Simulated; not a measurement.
# Ca2GeN2: the cost of one run

Computed with an electronic-structure code (DFT PBE, scalar-relativistic, plane waves, PAW, unless a step's input says otherwise).

## (1) The starting structure

It takes space group P-3m1 (No. 164, trigonal). Conventional cell: a = 4.858 Å, b = 4.858 Å, c = 4.502 Å, α = 90.00°, β = 90.00°, γ = 120.00°. Ca (site symmetry 3m) is surrounded by 6 N at 2.85 to 3.21 Å and 3 Ge at 3.06 Å. Ge (site symmetry -3m) is surrounded by 2 N at 1.71 Å. N (site symmetry 3m) is surrounded by 1 N at 1.08 Å.

Structure file:

```
CELL_PARAMETERS angstrom
4.85772 0.00000 0.00000
-2.42886 4.20691 0.00000
0.00000 0.00000 4.50209
ATOMIC_POSITIONS crystal
Ca 0.33333 0.66667 0.27340
Ca 0.66667 0.33333 0.72660
Ge 0.00000 0.00000 0.00000
N 0.00000 0.00000 0.61969
N 0.00000 0.00000 0.38031
```

The cell is invented: species swapped into a database cell of Cs2PdC2 (P-3m1, No. 164), with Ca on the Cs sites, Ge on the Pd sites and N on the C sites. The dimensions are guesses.

## (2) Probe: one point on a coarse mesh

File input.yaml:

```yaml
crystal:
  lattice:
    - [4.85772464, 0.0, 0.0]
    - [-2.42886232, 4.20691294, 0.0]
    - [0.0, 0.0, 4.50209002]
  atoms:
    - { symbol: Ca, position: [0.33333333, 0.66666667, 0.27340299] }
    - { symbol: Ca, position: [0.66666667, 0.33333333, 0.72659701] }
    - { symbol: Ge, position: [0.0, 0.0, 0.0] }
    - { symbol: "N", position: [0.0, 0.0, 0.61968797] }
    - { symbol: "N", position: [0.0, 0.0, 0.38031203] }
basis:
  ecutwfc: 420
kpoints:
  mp_grid: { grid: [6, 6, 4] }
hamiltonian:
  xc: pbe
scf:
  occupations: { method: gaussian, width: 0.1 }
  lower_state_search: "off"
output:
  forces: true
  stress: true
  eigenvalues: true
```

Run with:

```bash
$ dft run input.yaml --threads 1 --pin off --max-ram 2560MiB --backend cpu --events-out ev --progress --plain --runs-dir out
```

What time and memory should one allow on 1 thread of AMD EPYC 7R43 (Zen 3), shared host?

About 4.7 s, with a peak of 0.42 GiB.
